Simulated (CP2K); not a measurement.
# ZnAlH3O (SMILES [OH][AlH][ZnH]): PM6, part 2 of 2

CP2K 2026.2.

## 3. The doublet cation, same level

Input file run.inp:

```
&GLOBAL
  PROJECT_NAME run
  RUN_TYPE ENERGY
  PRINT_LEVEL MEDIUM
&END GLOBAL

&FORCE_EVAL
  METHOD QUICKSTEP
  &DFT
    CHARGE 1
    MULTIPLICITY 2
    UNRESTRICTED_KOHN_SHAM T
    &QS
      METHOD PM6
      EPS_DEFAULT 1.0E-10
      &SE
        &COULOMB
          CUTOFF [angstrom] 50
          RC_RANGE [angstrom] 0
        &END COULOMB
        &EXCHANGE
          CUTOFF [angstrom] 50
          RC_RANGE [angstrom] 0
        &END EXCHANGE
      &END SE
    &END QS
    # no periodic images
    &POISSON
      PERIODIC NONE
      POISSON_SOLVER ANALYTIC
    &END POISSON
    # self-consistent field
    &SCF
      SCF_GUESS ATOMIC
      EPS_SCF 1.0E-07
      MAX_SCF 40
      &OT
        MINIMIZER DIIS
        PRECONDITIONER FULL_SINGLE_INVERSE
      &END OT
      &OUTER_SCF
        EPS_SCF 1.0E-07
        MAX_SCF 5
      &END OUTER_SCF
    &END SCF
    # extra output
    &PRINT
      &MOMENTS
        PERIODIC F
        REFERENCE COM
        MAX_MOMENT 1
      &END MOMENTS
      &MO_CUBES
        NLUMO 3
        NHOMO -1
        WRITE_CUBE F
      &END MO_CUBES
      &HIRSHFELD OFF
      &END HIRSHFELD
    &END PRINT
  &END DFT
  &SUBSYS
    &CELL
      ABC 12.2 10.8 12.2
      PERIODIC NONE
    &END CELL
    &COORD
      UNIT bohr
      O     -2.5340093    -1.0556577    -1.4534451
      Al    -0.2050731     0.9858701    -1.0975718
      Zn     2.5830477     0.0108092     2.4989171
      H     -3.9266997    -2.1280962    -1.8192204
      H     -0.0167619     3.2081502    -3.0409851
      H      4.0994963    -1.0210568     4.9123053
    &END COORD
    &TOPOLOGY
      &CENTER_COORDINATES
      &END CENTER_COORDINATES
    &END TOPOLOGY
  &END SUBSYS
&END FORCE_EVAL
```

Command:

```
$ OMP_NUM_THREADS=1 cp2k.psmp run.inp > run.out
```

Output:

```text
CP2K| version string:                                       CP2K version 2026.2
 CP2K| Input file name                                                   run.inp

 GLOBAL| Basis set file name                                           BASIS_SET
 GLOBAL| Potential file name                                           POTENTIAL
 GLOBAL| Coordinate file name                                      __STD_INPUT__
 GLOBAL| Method name                                                        CP2K
 GLOBAL| Project name                                                        run
 GLOBAL| Run type                                                         ENERGY
 GLOBAL| FFT library                                                       FFTW3
 GLOBAL| Diagonalization library                                       ScaLAPACK
 GLOBAL| Global print level                                               MEDIUM
 GLOBAL| Total number of message passing processes                             1
 GLOBAL| Number of threads for this process                                    1
 GLOBAL| CPU model name                          Intel(R) Xeon(R) Platinum 8488C

 CELL| Volume [angstrom^3]:                                          1607.472000
 CELL| Vector a [angstrom]:      12.200     0.000     0.000   |a| =    12.200000
 CELL| Vector b [angstrom]:       0.000    10.800     0.000   |b| =    10.800000
 CELL| Vector c [angstrom]:       0.000     0.000    12.200   |c| =    12.200000
 CELL| Angle (b,c), alpha [degree]:                                    90.000000
 CELL| Angle (a,c), beta  [degree]:                                    90.000000
 CELL| Angle (a,b), gamma [degree]:                                    90.000000
 CELL| Numerically orthorhombic:                                             YES
 CELL| Periodicity                                                          NONE

 GENERATE|  Preliminary Number of Bonds generated:                             0
 GENERATE|  Achieved consistency in connectivity generation.

                                   2008 - 2015

 SEMIEMPIRICAL|                             Coulomb Integral cutoff/taper values
 SEMIEMPIRICAL| Cutoff [a.u.]                                             94.486
 SEMIEMPIRICAL| Taper  [a.u.]                                             94.486
 SEMIEMPIRICAL| Range  [a.u.]                                              0.000

 SEMIEMPIRICAL|                            Exchange Integral cutoff/taper values
 SEMIEMPIRICAL| Cutoff [a.u.]                                             94.486
 SEMIEMPIRICAL| Taper  [a.u.]                                             94.486
 SEMIEMPIRICAL| Range  [a.u.]                                              0.000

 ATOMIC KIND INFORMATION

  1. Atomic kind: O                                     Number of atoms:       1

     Orbital Basis Set                                             Oxygen_STO-6G

       Number of orbital shell sets:                                           2
       Number of orbital shells:                                               2
       Number of primitive Cartesian functions:                               12
       Number of Cartesian basis functions:                                    4
       Number of spherical basis functions:                                    4
       Norm type:                                                              2

     AE Potential information for                                         Oxygen
       Gaussian exponent of the core charge distribution:               3.753049
       Electronic configuration (s p d ...):                       2   4   0   0

  2. Atomic kind: Al                                    Number of atoms:       1

     Orbital Basis Set                                          Aluminium_STO-6G

       Number of orbital shell sets:                                           3
       Number of orbital shells:                                               3
       Number of primitive Cartesian functions:                               18
       Number of Cartesian basis functions:                                   10
       Number of spherical basis functions:                                    9
       Norm type:                                                              2

     AE Potential information for                                      Aluminium
       Gaussian exponent of the core charge distribution:               1.436369
       Electronic configuration (s p d ...):                       2   1   0   0

  3. Atomic kind: Zn                                    Number of atoms:       1

     Orbital Basis Set                                               Zinc_STO-6G

       Number of orbital shell sets:                                           2
       Number of orbital shells:                                               2
       Number of primitive Cartesian functions:                               12
       Number of Cartesian basis functions:                                    4
       Number of spherical basis functions:                                    4
       Norm type:                                                              2

     AE Potential information for                                           Zinc
       Gaussian exponent of the core charge distribution:               1.280000
       Electronic configuration (s p d ...):                       2   0   0   0

  4. Atomic kind: H                                     Number of atoms:       3

     Orbital Basis Set                                           Hydrogen_STO-6G

       Number of orbital shell sets:                                           1
       Number of orbital shells:                                               1
       Number of primitive Cartesian functions:                                6
       Number of Cartesian basis functions:                                    1
       Number of spherical basis functions:                                    1
       Norm type:                                                              2

     AE Potential information for                                       Hydrogen
       Gaussian exponent of the core charge distribution:              12.500000
       Electronic configuration (s p d ...):                       1   0   0   0

 MOLECULE KIND INFORMATION

 All atoms are their own molecule, skipping detailed information

 TOTAL NUMBERS AND MAXIMUM NUMBERS

  Total number of            - Atomic kinds:                                   4
                             - Atoms:                                          6
                             - Shell sets:                                    10
                             - Shells:                                        10
                             - Primitive Cartesian functions:                 60
                             - Cartesian basis functions:                     21
                             - Spherical basis functions:                     20

  Maximum angular momentum of the orbital basis functions:                     2

 MODULE QUICKSTEP: ATOMIC COORDINATES IN ANGSTROM

   Atom Kind Element         X             Y             Z       Z(eff)     Mass
      1    1 O     8      4.713340      4.555600      4.835740   6.0000  15.9994
      2    2 Al   13      5.945760      5.635930      5.024060   3.0000  26.9815
      3    3 Zn   30      7.421170      5.119950      6.927240   2.0000  65.3800
      4    4 H     1      3.976360      3.988090      4.642180   1.0000   1.0079
      5    4 H     1      6.045410      6.811910      3.995650   1.0000   1.0079
      6    4 H     1      8.223640      4.573910      8.204350   1.0000   1.0079

 SCF PARAMETERS         Density guess:                                    ATOMIC
                        --------------------------------------------------------
                        max_scf:                                              40
                        max_scf_history:                                       0
                        max_diis:                                              4
                        --------------------------------------------------------
                        eps_scf:                                        1.00E-07
                        eps_scf_history:                                0.00E+00
                        eps_diis:                                       0.00E+00
                        eps_eigval:                                     1.00E-05
                        --------------------------------------------------------
                        level_shift [a.u.]:                             0.000000
                        --------------------------------------------------------
                        Outer loop SCF in use
                        No variables optimised in outer loop
                        eps_scf                                         1.00E-07
                        max_scf                                                5
                        No outer loop optimization
                        step_size                                       5.00E-01

 PW_GRID| Information for grid number                                          1
 PW_GRID| Cutoff [a.u.]                                                      1.0
 PW_GRID| spherical cutoff:                                                   NO
 PW_GRID|   Bounds   1             -6       5                Points:          12
 PW_GRID|   Bounds   2             -4       4                Points:           9
 PW_GRID|   Bounds   3             -6       5                Points:          12
 PW_GRID| Volume element (a.u.^3)   8.370         Volume (a.u.^3)     10847.7589
 PW_GRID| Grid span                                                    FULLSPACE

 POISSON| Solver                                                        ANALYTIC
 POISSON| Periodicity                                                       NONE

 Extrapolation method: initial_guess

 Spin 1

 Number of electrons:                                                          7
 Number of occupied orbitals:                                                  7
 Number of molecular orbitals:                                                 7

 Spin 2

 Number of electrons:                                                          6
 Number of occupied orbitals:                                                  6
 Number of molecular orbitals:                                                 6

 Number of orbital functions:                                                 20
 Number of independent orbital functions:                                     20

 SCF WAVEFUNCTION OPTIMIZATION

  ----------------------------------- OT ---------------------------------------
  Minimizer      : DIIS                : direct inversion
                                         in the iterative subspace
                                         using   7 DIIS vectors
                                         safer DIIS on
  Preconditioner : FULL_SINGLE_INVERSE : inversion of
                                         H + eS - 2*(Sc)(c^T*H*c+const)(Sc)^T
  Precond_solver : DEFAULT
  stepsize       :    0.08000000                  energy_gap     :    0.08000000
  eps_taylor     :   0.10000E-15                  max_taylor     :             4
  ----------------------------------- OT ---------------------------------------

  Step     Update method      Time    Convergence         Total energy    Change
  ------------------------------------------------------------------------------
     1 OT DIIS     0.80E-01    0.0     0.21754599       -11.9869370112 -1.20E+01
     2 OT DIIS     0.80E-01    0.0     0.17360048       -12.8533090284 -8.66E-01
     3 OT DIIS     0.80E-01    0.0     0.14296086       -13.6008058698 -7.47E-01
     4 OT DIIS     0.80E-01    0.0     0.10729105       -14.1770534895 -5.76E-01
     5 OT DIIS     0.80E-01    0.0     0.08534606       -14.5469877099 -3.70E-01
     6 OT DIIS     0.80E-01    0.0     0.06426072       -14.5703618706 -2.34E-02
[... 32 lines of this table left out ...]
    39 OT DIIS     0.80E-01    0.0     0.00000810       -14.9373883843 -1.52E-08
    40 OT DIIS     0.80E-01    0.0     0.00000638       -14.9373883909 -6.62E-09

  Leaving inner SCF loop after reaching    40 steps.

  Core-core repulsion energy [eV]:                            393.71554463077786
  Core Hamiltonian energy [eV]:                              -669.64884092699060
  Two-electron integral energy [eV]:                         -261.06742604817202
  Electronic energy [eV]:                                    -800.18255395107656

  Total energy [eV]:                                         -406.46700932029864

  Atomic reference energy [eV]:                               410.46388001491647
  Heat of formation [kcal/mol]:                                92.17003513376473

  outer SCF iter =    1 RMS gradient =   0.64E-05 energy =        -14.9373883909

  ----------------------------------- OT ---------------------------------------
  Minimizer      : DIIS                : direct inversion
                                         in the iterative subspace
                                         using   7 DIIS vectors
                                         safer DIIS on
  Preconditioner : FULL_SINGLE_INVERSE : inversion of
                                         H + eS - 2*(Sc)(c^T*H*c+const)(Sc)^T
  Precond_solver : DEFAULT
  stepsize       :    0.08000000                  energy_gap     :    0.08000000
  eps_taylor     :   0.10000E-15                  max_taylor     :             4
  ----------------------------------- OT ---------------------------------------

  Step     Update method      Time    Convergence         Total energy    Change
  ------------------------------------------------------------------------------
     1 OT DIIS     0.80E-01    0.0     0.00000841       -14.9373883942 -3.24E-09
     2 OT DIIS     0.80E-01    0.0     0.00000749       -14.9373883956 -1.39E-09
     3 OT DIIS     0.80E-01    0.0     0.00000258       -14.9373884009 -5.38E-09
     4 OT DIIS     0.80E-01    0.0     0.00000120       -14.9373884015 -5.97E-10
     5 OT DIIS     0.80E-01    0.0     0.00000052       -14.9373884017 -1.46E-10
     6 OT DIIS     0.80E-01    0.0     0.00000027       -14.9373884017 -3.01E-11
     7 OT DIIS     0.80E-01    0.0     0.00000014       -14.9373884017 -9.94E-12
     8 OT DIIS     0.80E-01    0.0     0.00000011       -14.9373884017 -1.49E-12
     9 OT DIIS     0.80E-01    0.0     0.00000005       -14.9373884017 -1.99E-12

  *** SCF run converged in     9 steps ***

  Core-core repulsion energy [eV]:                            393.71554463077786
  Core Hamiltonian energy [eV]:                              -669.64857488907273
  Two-electron integral energy [eV]:                         -261.06795871149984
  Electronic energy [eV]:                                    -800.18255424482254

  Total energy [eV]:                                         -406.46700961404474

  Atomic reference energy [eV]:                               410.46388001491647
  Heat of formation [kcal/mol]:                                92.17002835981869

  outer SCF iter =    2 RMS gradient =   0.53E-07 energy =        -14.9373884017
  outer SCF loop converged in   2 iterations or   49 steps

 POPULATION ANALYSIS

 # Atom  Element  Kind  Atomic population (alpha,beta)   Net charge  Spin moment
      1     O        1           3.393929     3.354241    -0.748170     0.039688
      2     Al       2           1.127402     0.987433     0.885166     0.139969
      3     Zn       3           1.183239     0.745791     0.070971     0.437448
      4     H        4           0.285962     0.284341     0.429697     0.001621
      5     H        4           0.555729     0.438692     0.005579     0.117037
      6     H        4           0.453740     0.189503     0.356757     0.264236
 # Total charge and spin         7.000000     6.000000     1.000000

 SE_DIPOLE| Dipole type                                             non-periodic
 SE_DIPOLE| Moment [a.u.]          -0.58905493      -0.04371918      -0.53217739
 SE_DIPOLE| Moment [Debye]         -1.49722814      -0.11112306      -1.35265987
 SE_DIPOLE| Derivative [a.u.]       0.00000000       0.00000000       0.00000000

 *** WARNING in qs_scf_post_se.F:140 :: Printing of MO cube files not ***
 *** implemented for Semi-Empirical method.                           ***

 ENERGY| Total FORCE_EVAL ( QS ) energy [hartree]            -14.937388401733593

 MEMORY| Estimated peak process memory [MiB]                                 188

 -------------------------------------------------------------------------------
 ----                             MULTIGRID INFO                            ----
 -------------------------------------------------------------------------------
 total grid count     :          2352              cutoff [a.u.]            1.00

 -------------------------------------------------------------------------------
 -                                                                             -
 -                                T I M I N G                                  -
 -                                                                             -
 -------------------------------------------------------------------------------
 SUBROUTINE                       CALLS  ASD         SELF TIME        TOTAL TIME
                                MAXIMUM       AVERAGE  MAXIMUM  AVERAGE  MAXIMUM
 CP2K                                 1  1.0    0.005    0.005    0.948    0.948
 qs_energies                          1  2.0    0.000    0.000    0.938    0.938
 scf_env_do_scf                       1  3.0    0.000    0.000    0.933    0.933
 scf_env_do_scf_inner_loop           49  4.0    0.004    0.004    0.912    0.912
 qs_scf_new_mos                      49  5.0    0.000    0.000    0.834    0.834
 qs_scf_loop_do_ot                   49  6.0    0.000    0.000    0.833    0.833
 ot_scf_mini                         49  7.0    0.001    0.001    0.793    0.793
 dbcsr_multiply_generic            1928 10.2    0.043    0.043    0.711    0.711
 ot_mini                             49  8.0    0.000    0.000    0.520    0.520
 qs_ot_get_derivative                98  9.0    0.001    0.001    0.438    0.438
 make_m2s                          3856 11.2    0.024    0.024    0.354    0.354
 qs_ot_get_derivative_diag           78 10.0    0.002    0.002    0.295    0.295
 make_images                       3856 12.2    0.049    0.049    0.217    0.217
 qs_ot_get_p                        102  7.9    0.001    0.001    0.197    0.197
 multiply_cannon                   1928 11.2    0.077    0.077    0.156    0.156
 -------------------------------------------------------------------------------

 -------------------------------------------------------------------------------
```

Run time: 1.9 s. Hardware: 1 thread of Intel Xeon Platinum 8488C (Sapphire Rapids), shared host; peak memory 0.19 GiB.

## 4. What came out

What follows sums up all 2 parts.

Level: PM6.

```
                                          quantity           value
                     singlet ZnAlH3O: total energy    -15.19904 Eh
                    singlet ZnAlH3O: dipole moment          1.26 D
                singlet ZnAlH3O: heat of formation  -72.0 kcal/mol
                      doublet cation: total energy    -14.93739 Eh
                 doublet cation: heat of formation   92.2 kcal/mol
vertical ionisation energy (to the doublet cation)        7.120 eV
```

**Reading.** The vertical ionisation energy comes to 7.12 eV (687 kJ/mol).
